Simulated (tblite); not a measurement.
# C6H11FOSi: the cost of one run

Programs: tblite 0.8.0 and PySCF 2.14.0, with density-fitted response routines of our own. Each step states its level of theory. These are calculated values for one molecule in the gas phase, unless marked as measured. Atoms count from 0, in the outputs and in this text.

### 1 The molecule as given

20 atoms, charge 0, multiplicity 1; geometry from: force field or distance geometry start.

Bonds of the start (Å): C0–C1 1.53, C1–C2 1.45, C2–F3 1.38, C2–C4 1.33, C4–C5 1.50, C5–O6 1.39, O6–Si7 1.72, Si7–C8 1.88, C8–C4 1.51, C0–H9 1.11, C0–H10 1.11, C0–H11 1.10, C1–H12 1.11, C1–H13 1.10, C5–H14 1.14, C5–H15 1.10, Si7–H16 1.47, Si7–H17 1.45, C8–H18 1.09, C8–H19 1.10.

### 2 Geometry optimisation with GFN2-xTB

What the job is given:

```
{"job": {"kind": "relax", "xc": "GFN2-xTB", "basis": "xTB"}, "charge": 0, "multiplicity": 1}
C      3.019800     0.438100     0.112500
C      1.901300    -0.506600    -0.345000
C      0.721400     0.279000    -0.650100
F      0.822500     1.230500    -1.649800
C     -0.467800     0.167400    -0.060100
C     -0.898100    -0.759800     1.031700
O     -1.829400    -1.623600     0.466300
Si    -2.940900    -0.459700    -0.129400
C     -1.718400     0.956400    -0.356200
H      3.713500     0.614600    -0.737000
H      2.599300     1.415900     0.414900
H      3.621400    -0.014600     0.919700
H      2.287300    -0.971300    -1.275800
H      1.746100    -1.327100     0.378100
H     -1.506500    -0.143900     1.767700
H     -0.067900    -1.253200     1.560100
H     -3.490800    -0.906700    -1.415900
H     -3.956100    -0.186900     0.868200
H     -1.753200     1.370200    -1.362200
H     -1.808900     1.692200     0.459100
```

Run with:

```console
OMP_NUM_THREADS=1 python probes_run.py task.json out
```

This one command runs all jobs of the session in turn.

**Question.** How long does this first job take on 1 thread of Arm Neoverse N1, shared host, and how much memory does it need?

About 2.1 s, with a peak of 0.18 GiB.
